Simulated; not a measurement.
# Mo4Ru: what a guessed cell relaxes into, part 2 of 3

Aim: relax a trial structure of Mo4Ru and see where it ends.

DFT PBE, scalar-relativistic, plane waves, PAW. The steps go on from the part before.

### Step 3. Coarse relaxation

File input.yaml:

```yaml
crystal:
  lattice:
    - [4.21109004, 0.0, 0.0]
    - [-2.10554502, 3.64691096, 0.0]
    - [0.0, 0.0, 6.62776079]
  atoms:
    - { symbol: Mo, position: [0.5, 0.0, 0.0] }
    - { symbol: Mo, position: [0.0, 0.5, 0.0] }
    - { symbol: Mo, position: [0.5, 0.5, 0.0] }
    - { symbol: Mo, position: [0.0, 0.0, 0.0] }
    - { symbol: Ru, position: [0.0, 0.0, 0.5] }
basis:
  ecutwfc: 420
kpoints:
  mp_grid: { grid: [6, 6, 4] }
hamiltonian:
  xc: pbe
scf:
  occupations: { method: gaussian, width: 0.1 }
  lower_state_search: "off"
output:
  forces: true
  stress: true
  eigenvalues: true
relax:
  adjacent_minimum: "off"
  f_tol: 0.04
  max_steps: 70
  cell: { stress_tol: 0.4 }
```

Launch:

```
$ dft run input.yaml --threads 1 --pin off --max-ram 2560MiB --backend cpu --events-out ev --progress --plain --runs-dir out
```

Log:

```text
Warning: RAYON_NUM_THREADS=1 ignored (pool sized by the plan → 1); use --threads N
Engine: dft, x86_64-unknown-linux-gnu
Pseudopotentials: kind: paw
Pseudopotential: Mo, paw, valence charge 14, recommended cutoff 420 eV (normal), Mo.paw
Pseudopotential: Ru, paw, valence charge 16, recommended cutoff 420 eV (normal), Ru.paw
Functional definition: PBE
  parameter kappa = 0.804
  parameter beta = 0.06672455060314922
  exchange = pbe_x(kappa = kappa, mu = beta*pi^2/3)
  correlation = pbe_c(beta = beta)
Crystal: 5 atoms, lattice volume = 101.786 Å³
Basis set: ecut = 420 eV, 1937 PW (Γ), exchange–correlation on 60×60×90 points (8 copies of the dense FFT grid, shifted against one another)
Bands: 44, of which v1, the nominal top of the filled ones, is band 36 counted from 1 (35 counted from 0)
Symmetry: 24 space group operations
Space group: P6/mmm (ITA 191), of the structure as read, at distance tolerance 4.7e-5 Å
k-points: 21 of 144
Non-local potential: Mo, projectors of the file, l = 0: 3, l = 1: 2, l = 2: 2, l = 3: 1
Non-local potential: Ru, projectors of the file, l = 0: 3, l = 1: 2, l = 2: 2, l = 3: 1
PAW form: soft (Blöchl's): semilocal exchange-correlation on the pseudo side does not see the compensation charge
PAW one-centre angular grid: Mo, 590 points (default); XC on 64 Gauss nodes
PAW one-centre angular grid: Ru, 590 points (default); XC on 64 Gauss nodes
Initial density: superposition of atomic densities (neutral atoms: chi_scale 0, normalization atom), corrected by the library's trained network
Initial wavefunctions: pseudopotential atomic-orbital guess
Functional: x = pbe(κ = 0.804, μ = 0.2195149727645171), c = pbe(β = 0.06672455060314922)
SCF iter   1: F=—  HF=-25670.285104 eV  |F-HF|=—  |Δ(HF+E_count)|=         —  Δρ=7.95e-2  dr2=1.98e1  ethr=1.77e-3  ⟨swp⟩=6.8  Hψ=3866  notcnv=0
preconditioner: auto → LDOS  [metal: Δε(μ)=0.051 eV  Ē_g=5.493 eV  σ=0.100 eV  W_gap=0.28  n_scr=34 (ndim 8)  ℏωp=20.8 eV  f_vac=0.142  D(μ)=5.61/eV (n_scr^D=54)  β→1.0]
SCF iter   2: F=—  HF=-25670.192176 eV  |F-HF|=—  |Δ(HF+E_count)|=   9.29e-2  Δρ=9.86e-2  dr2=1.41e1  ethr=1.77e-3  ⟨swp⟩=3.0  Hψ=2094  notcnv=0  defer=21
SCF iter   3: F=—  HF=-25669.518490 eV  |F-HF|=—  |Δ(HF+E_count)|=   6.74e-1  Δρ=3.65e-2  dr2=4.22e0  ethr=1.77e-3  ⟨swp⟩=2.0  Hψ=1920  notcnv=0  defer=20
SCF iter   4: F=—  HF=-25669.408090 eV  |F-HF|=—  |Δ(HF+E_count)|=   1.10e-1  Δρ=5.48e-3  dr2=2.59e-2  ethr=1.77e-3  ⟨swp⟩=2.0  Hψ=1025  notcnv=0  defer=19
SCF iter   5: F=—  HF=-25669.418715 eV  |F-HF|=—  |Δ(HF+E_count)|=   1.06e-2  Δρ=3.57e-3  dr2=3.28e-2  ethr=3.60e-5  ⟨swp⟩=2.0  Hψ=1277  notcnv=0  defer=18
SCF iter   6: F=—  HF=-25669.418360 eV  |F-HF|=—  |Δ(HF+E_count)|=   3.54e-4  Δρ=1.58e-3  dr2=7.48e-3  ethr=3.60e-5  ⟨swp⟩=1.0  Hψ=904  notcnv=0  defer=18
SCF iter   7: F=—  HF=-25669.418212 eV  |F-HF|=—  |Δ(HF+E_count)|=   1.48e-4  Δρ=2.89e-4  dr2=1.88e-4  ethr=1.04e-5  ⟨swp⟩=1.0  Hψ=904  notcnv=0  defer=18
SCF iter   8: F=—  HF=-25669.418206 eV  |F-HF|=—  |Δ(HF+E_count)|=   6.41e-6  Δρ=4.82e-5  dr2=2.37e-6  ethr=2.61e-7  ⟨swp⟩=2.0  Hψ=1090  notcnv=0  defer=18
SCF iter   9: F=—  HF=-25669.418249 eV  |F-HF|=—  |Δ(HF+E_count)|=   4.36e-5  Δρ=2.18e-5  dr2=9.16e-7  ethr=3.29e-9  ⟨swp⟩=2.0  Hψ=1659  notcnv=0  defer=18
SCF iter  10: F=-25669.418249 eV  HF=-25669.418249 eV  |F-HF|=3.74e-8  |Δ(HF+E_count)|=   7.28e-8  Δρ=5.45e-6  dr2=4.44e-8  ethr=1.39e-10  ⟨swp⟩=10.1  Hψ=4339  notcnv=0
SCF 1 converged in 10 iterations: F = -25669.418249 eV  dr2 = 4.44e-8
relax step   1: F+E_penalty+E_count = -25669.41824929 eV  Δ(F+E_penalty+E_count) = +0.000e0 eV  max|allowed force component| = 5.133e-29 eV/Å  Δτ_max = 0.0000 Å  P = +112.821 GPa  Ω = 101.786 Å³  (10 SCF iters, dr2 threshold 1.00e-7 eV, accepted)
Crystal: 5 atoms, lattice volume = 111.147 Å³
Basis set: ecut = 420 eV, 2223 PW (Γ), exchange–correlation on 60×60×90 points (8 copies of the dense FFT grid, shifted against one another)
Initial density: handed on by an earlier stage of this run
Initial wavefunctions: those handed on with the density
SCF iter   1: F=—  HF=-25679.270787 eV  |F-HF|=—  |Δ(HF+E_count)|=         —  Δρ=6.78e-2  dr2=2.03e1  ethr=3.10e-3  ⟨swp⟩=7.0  Hψ=3619  notcnv=0
preconditioner: auto → LDOS  [insulator: Δε(μ)=0.108 eV  Ē_g=4.741 eV  σ=0.100 eV  W_gap=0.51  n_scr=34 (ndim 8)  ℏωp=19.9 eV  f_vac=0.113  D(μ)=4.35/eV (n_scr^D=34)  ε∞_Penn≈18.7  β→1.0]
SCF iter   2: F=—  HF=-25680.312182 eV  |F-HF|=—  |Δ(HF+E_count)|=    1.04e0  Δρ=1.24e-1  dr2=4.55e1  ethr=3.10e-3  ⟨swp⟩=2.5  Hψ=1534  notcnv=0  defer=30
SCF iter   3: F=—  HF=-25679.272143 eV  |F-HF|=—  |Δ(HF+E_count)|=    1.04e0  Δρ=9.10e-2  dr2=2.86e1  ethr=3.10e-3  ⟨swp⟩=1.6  Hψ=1109  notcnv=0  defer=21
SCF iter   4: F=—  HF=-25678.635742 eV  |F-HF|=—  |Δ(HF+E_count)|=   6.36e-1  Δρ=3.00e-2  dr2=3.63e0  ethr=3.10e-3  ⟨swp⟩=2.0  Hψ=1161  notcnv=0  defer=22
SCF iter   5: F=—  HF=-25678.549938 eV  |F-HF|=—  |Δ(HF+E_count)|=   8.58e-2  Δρ=1.27e-2  dr2=6.96e-1  ethr=3.10e-3  ⟨swp⟩=1.0  Hψ=1093  notcnv=0  defer=15
SCF iter   6: F=—  HF=-25678.533380 eV  |F-HF|=—  |Δ(HF+E_count)|=   1.66e-2  Δρ=1.04e-3  dr2=8.77e-4  ethr=9.66e-4  ⟨swp⟩=1.0  Hψ=902  notcnv=0  defer=20
SCF iter   7: F=—  HF=-25678.533117 eV  |F-HF|=—  |Δ(HF+E_count)|=   2.63e-4  Δρ=6.71e-4  dr2=1.39e-3  ethr=1.22e-6  ⟨swp⟩=2.0  Hψ=1359  notcnv=0  defer=20
SCF iter   8: F=—  HF=-25678.533074 eV  |F-HF|=—  |Δ(HF+E_count)|=   4.22e-5  Δρ=3.60e-4  dr2=5.61e-4  ethr=1.22e-6  ⟨swp⟩=1.0  Hψ=902  notcnv=0  defer=20
SCF iter   9: F=—  HF=-25678.533062 eV  |F-HF|=—  |Δ(HF+E_count)|=   1.20e-5  Δρ=2.79e-5  dr2=1.79e-6  ethr=7.79e-7  ⟨swp⟩=1.0  Hψ=902  notcnv=0  defer=20
SCF iter  10: F=—  HF=-25678.533104 eV  |F-HF|=—  |Δ(HF+E_count)|=   4.15e-5  Δρ=3.01e-5  dr2=3.58e-6  ethr=6.94e-10  ⟨swp⟩=10.6  Hψ=3850  notcnv=0
SCF iter  11: F=-25678.533104 eV  HF=-25678.533104 eV  |F-HF|=1.60e-7  |Δ(HF+E_count)|=   5.27e-8  Δρ=6.74e-6  dr2=1.69e-7  ethr=6.94e-10  ⟨swp⟩=3.0  Hψ=2948  notcnv=0
SCF 2 converged in 11 iterations: F = -25678.533104 eV  dr2 = 1.69e-7
relax step   2: F+E_penalty+E_count = -25678.53310369 eV  Δ(F+E_penalty+E_count) = -9.115e0 eV  max|allowed force component| = 2.945e-29 eV/Å  Δτ_max = 0.0000 Å  P = +66.294 GPa  Ω = 111.147 Å³  energy of the carried Pulay correction = -2.778e-3 eV  (11 SCF iters, dr2 threshold 5.00e-7 eV, accepted)
Crystal: 5 atoms, lattice volume = 118.928 Å³
Basis set: ecut = 420 eV, 2331 PW (Γ), exchange–correlation on 60×60×90 points (8 copies of the dense FFT grid, shifted against one another)
SCF iter   1: F=—  HF=-25684.587010 eV  |F-HF|=—  |Δ(HF+E_count)|=         —  Δρ=4.53e-2  dr2=9.37e0  ethr=3.10e-3  ⟨swp⟩=7.5  Hψ=3606  notcnv=0
preconditioner: auto → LDOS  [metal: Δε(μ)=0.013 eV  Ē_g=4.142 eV  σ=0.100 eV  W_gap=0.07  n_scr=34 (ndim 8)  ℏωp=19.3 eV  f_vac=0.128  D(μ)=7.94/eV (n_scr^D=96)  β→1.0]
SCF iter   2: F=—  HF=-25684.442408 eV  |F-HF|=—  |Δ(HF+E_count)|=   1.45e-1  Δρ=4.52e-2  dr2=2.99e0  ethr=3.10e-3  ⟨swp⟩=2.0  Hψ=1203  notcnv=0  defer=22
SCF iter   3: F=—  HF=-25684.314471 eV  |F-HF|=—  |Δ(HF+E_count)|=   1.28e-1  Δρ=1.86e-2  dr2=9.78e-1  ethr=3.10e-3  ⟨swp⟩=1.2  Hψ=910  notcnv=0  defer=22
SCF iter   4: F=—  HF=-25684.294887 eV  |F-HF|=—  |Δ(HF+E_count)|=   1.96e-2  Δρ=3.62e-3  dr2=5.14e-2  ethr=1.36e-3  ⟨swp⟩=1.0  Hψ=935  notcnv=0  defer=26
SCF iter   5: F=—  HF=-25684.294085 eV  |F-HF|=—  |Δ(HF+E_count)|=   8.02e-4  Δρ=1.29e-3  dr2=4.69e-3  ethr=7.14e-5  ⟨swp⟩=1.2  Hψ=1016  notcnv=0  defer=21
SCF iter   6: F=—  HF=-25684.294064 eV  |F-HF|=—  |Δ(HF+E_count)|=   2.08e-5  Δρ=9.55e-4  dr2=3.01e-3  ethr=6.51e-6  ⟨swp⟩=1.3  Hψ=918  notcnv=0  defer=21
SCF iter   7: F=—  HF=-25684.293998 eV  |F-HF|=—  |Δ(HF+E_count)|=   6.64e-5  Δρ=1.78e-4  dr2=7.86e-5  ethr=4.19e-6  ⟨swp⟩=1.0  Hψ=902  notcnv=0  defer=21
SCF iter   8: F=—  HF=-25684.293973 eV  |F-HF|=—  |Δ(HF+E_count)|=   2.43e-5  Δρ=3.37e-5  dr2=2.73e-6  ethr=1.09e-7  ⟨swp⟩=2.1  Hψ=1302  notcnv=0  defer=21
SCF iter   9: F=—  HF=-25684.293973 eV  |F-HF|=—  |Δ(HF+E_count)|=   8.09e-8  Δρ=1.34e-5  dr2=6.65e-7  ethr=6.94e-10  ⟨swp⟩=10.5  Hψ=3823  notcnv=0
SCF iter  10: F=-25684.293973 eV  HF=-25684.293973 eV  |F-HF|=7.30e-9  |Δ(HF+E_count)|=   1.20e-8  Δρ=1.84e-6  dr2=1.03e-8  ethr=6.94e-10  ⟨swp⟩=3.0  Hψ=2374  notcnv=0
the search or the solves at the SCF's close seem to have found levels that the self-consistency loop had missed (the run counts 5). By its estimate they hold under 1e-12 electrons; where the run keeps them, the occupations were computed again with them
SCF 3 converged in 10 iterations: F = -25684.293973 eV  dr2 = 1.03e-8
relax step   3: F+E_penalty+E_count = -25684.29397346 eV  Δ(F+E_penalty+E_count) = -5.761e0 eV  max|allowed force component| = 7.563e-29 eV/Å  Δτ_max = 0.0000 Å  P = +36.719 GPa  Ω = 118.928 Å³  energy of the carried Pulay correction = -4.958e-3 eV  (10 SCF iters, dr2 threshold 5.00e-7 eV, accepted)
[... from here on, the SCF cycles and remarks between the steps are left out ...]
relax step   4: F+E_penalty+E_count = -25688.37167614 eV  Δ(F+E_penalty+E_count) = -4.078e0 eV  max|allowed force component| = 7.310e-30 eV/Å  Δτ_max = 0.0000 Å  P = +17.002 GPa  Ω = 123.565 Å³  energy of the carried Pulay correction = -6.295e-3 eV  (8 SCF iters, dr2 threshold 5.00e-7 eV, accepted)
relax step   5: F+E_penalty+E_count = -25690.45245438 eV  Δ(F+E_penalty+E_count) = -2.081e0 eV  max|allowed force component| = 4.207e-30 eV/Å  Δτ_max = 0.0000 Å  P = +6.419 GPa  Ω = 123.659 Å³  energy of the carried Pulay correction = -6.467e-3 eV  (8 SCF iters, dr2 threshold 5.00e-7 eV, accepted)
relax step   6: F+E_penalty+E_count = -25691.76792843 eV  Δ(F+E_penalty+E_count) = -1.315e0 eV  max|allowed force component| = 7.967e-30 eV/Å  Δτ_max = 0.0000 Å  P = +0.984 GPa  Ω = 120.627 Å³  energy of the carried Pulay correction = -5.836e-3 eV  (7 SCF iters, dr2 threshold 5.00e-7 eV, accepted)
relax step   7: F+E_penalty+E_count = -25692.74144434 eV  Δ(F+E_penalty+E_count) = -9.735e-1 eV  max|allowed force component| = 4.773e-30 eV/Å  Δτ_max = 0.0000 Å  P = -0.837 GPa  Ω = 115.909 Å³  energy of the carried Pulay correction = -4.725e-3 eV  (6 SCF iters, dr2 threshold 5.00e-7 eV, accepted)
relax step   8: F+E_penalty+E_count = -25693.45641903 eV  Δ(F+E_penalty+E_count) = -7.150e-1 eV  max|allowed force component| = 7.152e-30 eV/Å  Δτ_max = 0.0000 Å  P = -0.137 GPa  Ω = 110.324 Å³  energy of the carried Pulay correction = -3.316e-3 eV  (6 SCF iters, dr2 threshold 5.00e-7 eV, accepted)
relax step   9: F+E_penalty+E_count = -25693.61772870 eV  Δ(F+E_penalty+E_count) = -1.613e-1 eV  max|allowed force component| = 4.207e-30 eV/Å  Δτ_max = 0.0000 Å  P = +3.257 GPa  Ω = 104.705 Å³  energy of the carried Pulay correction = -1.814e-3 eV  (7 SCF iters, dr2 threshold 5.00e-7 eV, accepted)
relax step  10: F+E_penalty+E_count = -25693.65840193 eV  Δ(F+E_penalty+E_count) = -4.067e-2 eV  max|allowed force component| = 1.388e-29 eV/Å  Δτ_max = 0.0000 Å  P = +0.630 GPa  Ω = 107.208 Å³  energy of the carried Pulay correction = -2.507e-3 eV  (6 SCF iters, dr2 threshold 5.00e-7 eV, accepted)
relax step  11: F+E_penalty+E_count = -25693.66180627 eV  Δ(F+E_penalty+E_count) = -3.404e-3 eV  max|allowed force component| = 7.862e-30 eV/Å  Δτ_max = 0.0000 Å  P = -0.168 GPa  Ω = 107.397 Å³  energy of the carried Pulay correction = -2.571e-3 eV  (6 SCF iters, dr2 threshold 5.00e-7 eV, accepted)
relax step  12: F+E_penalty+E_count = -25693.95943534 eV  Δ(F+E_penalty+E_count) = -2.976e-1 eV  max|allowed force component| = 6.666e-30 eV/Å  Δτ_max = 0.0000 Å  P = +3.725 GPa  Ω = 107.397 Å³  stress off target by 5.54e0 GPa  SCF on the basis re-selected at this cell (its energy is not comparable with the rows above)  (7 SCF iters)
relax step  13: F+E_penalty+E_count = -25694.00058865 eV  Δ(F+E_penalty+E_count) = -4.115e-2 eV  max|allowed force component| = 1.338e-29 eV/Å  Δτ_max = 0.0000 Å  P = +0.718 GPa  Ω = 109.239 Å³  energy of the carried Pulay correction = -4.016e-4 eV  (6 SCF iters, dr2 threshold 5.00e-7 eV, accepted)
relax step  14: F+E_penalty+E_count = -25694.00219922 eV  Δ(F+E_penalty+E_count) = -1.611e-3 eV  max|allowed force component| = 1.611e-28 eV/Å  Δτ_max = 0.0000 Å  P = -0.026 GPa  Ω = 109.731 Å³  energy of the carried Pulay correction = -5.182e-4 eV  (5 SCF iters, dr2 threshold 5.00e-7 eV, accepted)
iter 1 solved again at ethr=1.62e-7 eV; its pass at ethr=3.10e-3 eV (dr2=1.16e-4 eV) is discarded
SCF iter   1: F=—  HF=-25694.002537 eV  |F-HF|=—  |Δ(HF+E_count)|=         —  Δρ=9.99e-5  dr2=5.48e-7  ethr=1.62e-7  ⟨swp⟩=4.0  Hψ=6004  notcnv=0
preconditioner: auto → LDOS  [metal: Δε(μ)=0.044 eV  Ē_g=3.607 eV  σ=0.100 eV  W_gap=0.24  n_scr=26 (ndim 8)  ℏωp=20.1 eV  f_vac=0.025  D(μ)=4.25/eV (n_scr^D=26)  β→1.0]
SCF iter   2: F=—  HF=-25694.002632 eV  |F-HF|=—  |Δ(HF+E_count)|=   9.51e-5  Δρ=7.69e-6  dr2=5.25e-8  ethr=7.62e-10  ⟨swp⟩=2.0  Hψ=1661  notcnv=0
SCF iter   3: F=—  HF=-25694.002632 eV  |F-HF|=—  |Δ(HF+E_count)|=  4.18e-10  Δρ=5.53e-6  dr2=6.41e-8  ethr=7.30e-11  ⟨swp⟩=2.0  Hψ=1610  notcnv=0
SCF iter   4: F=—  HF=-25694.002632 eV  |F-HF|=—  |Δ(HF+E_count)|=   6.59e-9  Δρ=1.71e-6  dr2=5.64e-9  ethr=7.30e-11  ⟨swp⟩=2.0  Hψ=1246  notcnv=0
SCF iter   5: F=-25694.002632 eV  HF=-25694.002632 eV  |F-HF|=1.82e-11  |Δ(HF+E_count)|=  6.11e-10  Δρ=2.66e-7  dr2=4.76e-11  ethr=4.44e-12  ⟨swp⟩=5.0  Hψ=3118  notcnv=0
SCF 15 converged in 5 iterations: F = -25694.002632 eV  dr2 = 4.76e-11
relax step  15: F+E_penalty+E_count = -25694.00263227 eV  Δ(F+E_penalty+E_count) = -4.330e-4 eV  max|allowed force component| = 1.536e-28 eV/Å  Δτ_max = 0.0000 Å  P = -0.036 GPa  Ω = 109.731 Å³  stress off target by 4.42e-2 GPa  SCF on the basis re-selected at this cell (its energy is not comparable with the rows above)  (5 SCF iters)
basis re-selected at this cell: Δ(F+E_penalty+E_count) = -4.330e-4 eV, ΔP = -0.010 GPa vs the last step (what re-selecting the basis moved, of the pressure what is left beyond the Pulay correction that the steps carried, after the strain that the cell walked since its last selection, with what the two solves' SCF thresholds leave and, on support functions, any second-order correction that the steps lacked; it is no measure of the basis error at this ecutwfc). This SCF's stress stands 4.42e-2 GPa from its target on what of the cell is left free (relax.cell.stress_tol is 4.00e-1 GPa) and its largest allowed force component is 1.54e-28 eV/Å (relax.f_tol is 4.00e-2 eV/Å): within both
SCF converged after 5 iterations
Free energy (F): -25694.002632 eV
Harris-Foulkes:  -25694.002632 eV  (|F-HF|=1.82e-11)
Internal energy: -25693.981368 eV  (E = F + TS)
E sigma→0 (E₀):  -25693.992000 eV
Entropy (-TS):   -0.021264 eV (-4.253 meV/atom)
Fermi energy:    13.466228 eV
--- Per-component energies (eV) ---
  E_band       = -830.171287
  E_kinetic    = 2279.645976
  E_local      = -7585.311546  (includes V_loc(G=0)·N_el)
  E_nonlocal   = 927.094915
  E_hartree    = 2749.062107
  E_xc         = -917.255624
  E_vxc        = -1145.371591  (∫ρ·V_xc dr)
  E_paw        = -16270.528040  (= ΣΔE_a)
  E_vpaw       = -804.353144  (= ΣTr[D̂ρ^β])
  E_aug_tail   = -0.000003  (compensation charges beyond the density's cutoff)
  E_ewald      = -6876.689153
  E_smearing   = -0.021264  (= −TS)
  E_closure    = 0.000000  (closes the sum)
  Σ components = -25694.002632   (vs F -25694.002632, Δ=0.00e0)
--- Forces (eV/Å), atoms counted from 1 ---
  atom   1  Mo     0.00000000     0.00000000    -0.00000000
  atom   2  Mo     0.00000000     0.00000000     0.00000000
  atom   3  Mo     0.00000000     0.00000000    -0.00000000
  atom   4  Mo     0.00000000    -0.00000000     0.00000000
  atom   5  Ru    -0.00000000     0.00000000     0.00000000
  max |Σ_I F_I| component: 1.37e-28 eV/Å
--- Stress (GPa, compression-positive) ---
       -0.044173       0.000000      -0.000000
        0.000000      -0.044173      -0.000000
       -0.000000      -0.000000      -0.020545
  P = ⅓ Tr σ = -0.0363 GPa (-0.363 kbar)
--- Band table (eV; the first three rows and the last of 21) ---
  k-point 0: bands = ["-58.7501", "-47.6440", "-47.3118", "-47.3118", "-47.2350", "-29.4332", "-28.5695", "-28.5695", "-22.5071", "-22.5071", "-22.4648", "-21.7682", "-21.4929", "-21.4929", "-21.3715", "-21.0879", "-20.9897", "-20.9897", "-20.5785", "-20.5785", "7.7891", "8.5463", "8.6125", "8.6125", "8.7372", "8.7372", "8.7973", "10.5956", "10.6881", "12.2565", "12.2565", "12.9462", "12.9462", "13.4065", "13.4065", "14.8596", "14.8596", "15.1962", "15.7520", "15.9038", "15.9038", "16.0363", "16.0363", "16.4325"]
  k-point 1: bands = ["-58.7491", "-47.6454", "-47.3118", "-47.3118", "-47.2411", "-29.3374", "-28.5682", "-28.5682", "-22.5093", "-22.5093", "-22.4646", "-21.8039", "-21.5074", "-21.4937", "-21.4937", "-21.0878", "-20.9910", "-20.9910", "-20.5792", "-20.5792", "8.0315", "8.6596", "8.6596", "8.7712", "9.1743", "9.1743", "9.6701", "10.4660", "10.9203", "12.3735", "12.3735", "12.5853", "12.5853", "12.9284", "12.9284", "14.1364", "14.8084", "14.8084", "15.1714", "15.3196", "15.3196", "16.2376", "16.3824", "16.3824"]
  k-point 2: bands = ["-58.7481", "-47.6467", "-47.3118", "-47.3118", "-47.2471", "-29.2382", "-28.5669", "-28.5669", "-22.5115", "-22.5115", "-22.4645", "-21.8801", "-21.6049", "-21.4945", "-21.4945", "-21.0878", "-20.9923", "-20.9923", "-20.5800", "-20.5800", "8.2544", "8.7074", "8.7074", "8.7883", "9.8796", "9.8796", "10.3464", "11.2252", "11.5974", "11.5974", "12.2244", "12.3893", "12.5292", "12.5292", "12.8644", "12.8644", "14.3416", "14.7821", "14.7821", "15.0261", "15.0261", "15.1469", "16.3338", "16.3338"]
  k-point 20: bands = ["-58.7481", "-47.4460", "-47.4460", "-47.3949", "-47.2378", "-29.2382", "-28.5670", "-28.5670", "-21.9406", "-21.9406", "-21.7784", "-21.7780", "-21.6890", "-21.6890", "-21.6115", "-21.6115", "-21.4778", "-20.9748", "-20.9748", "-20.9443", "10.5782", "10.5782", "10.6780", "10.9267", "10.9267", "11.1456", "11.1509", "11.1874", "11.1874", "11.3787", "11.3787", "11.8933", "11.8933", "12.2769", "12.8247", "12.8247", "13.1344", "13.1344", "13.2223", "14.5263", "14.5263", "14.8184", "15.0739", "15.0739"]
--- Relaxed structure (13 steps of the walk, 13 accepted, 2 SCFs on fresh bases) ---
  F+E_penalty+E_count = -25694.00263227 eV   max|allowed force component| = 1.536e-28 eV/Å   (the final SCF, on the basis selected at the relaxed cell)
  cell:  # Å, volume = 109.7309 Å³
    - [5.241914785895791, 0.0, 0.0]
    - [-2.6209573929478953, 4.539631369059021, 0.0]
    - [0.0, 0.0, 4.611249093584257]
  atoms:
    - { symbol: Mo, position: [0.5, 1.8249670369892975e-35, 0.0] }
    - { symbol: Mo, position: [0.0, 0.5, 0.0] }
    - { symbol: Mo, position: [0.5, 0.5, 0.0] }
    - { symbol: Mo, position: [-5.230469754833623e-35, 4.565855736853405e-36, 0.0] }
    - { symbol: Ru, position: [5.177762304047653e-35, -2.2176031252036475e-37, 0.5000000000000001] }
```

Run time: 3.2 min. Hardware: 1 thread of Intel Xeon at 2.50GHz (Skylake/Cascade Lake), shared host; peak memory 0.45 GiB.

Relaxation path:

```csv
step,energy from step 1 (eV/cell),largest force component (eV/Å),pressure (GPa),volume (Å³)
1,0.0000,0.0000,112.82,101.79
2,-9.1149,0.0000,66.29,111.15
3,-14.8757,0.0000,36.72,118.93
4,-18.9534,0.0000,17.00,123.57
5,-21.0342,0.0000,6.42,123.66
6,-22.3497,0.0000,0.98,120.63
7,-23.3232,0.0000,-0.84,115.91
8,-24.0382,0.0000,-0.14,110.32
9,-24.1995,0.0000,3.26,104.71
10,-24.2402,0.0000,0.63,107.21
11,-24.2436,0.0000,-0.17,107.40
12,-24.5412,0.0000,3.72,107.40
13,-24.5823,0.0000,0.72,109.24
14,-24.5840,0.0000,-0.03,109.73
15,-24.5844,0.0000,-0.04,109.73
```

Step 1 is the start. Steps 12, 15 each repeat the geometry before them on a plane-wave basis chosen anew, so the energy can jump there without any move.

|  | before | after | change |
| --- | --- | --- | --- |
| a (Å) | 4.211 | 5.242 | +24.5 % |
| b (Å) | 4.211 | 5.242 | +24.5 % |
| c (Å) | 6.628 | 4.611 | -30.4 % |
| volume (Å³/atom) | 20.36 | 21.95 | +7.8 % |
| shortest distance (Å) | 2.106 | 2.306 | +9.5 % |
| space group (0.01 Å) | P6/mmm | P6/mmm | same |

Forces and stress were held to the start's 24 operations: a distortion of lower symmetry was not tested.

[end of part 2 of 3]
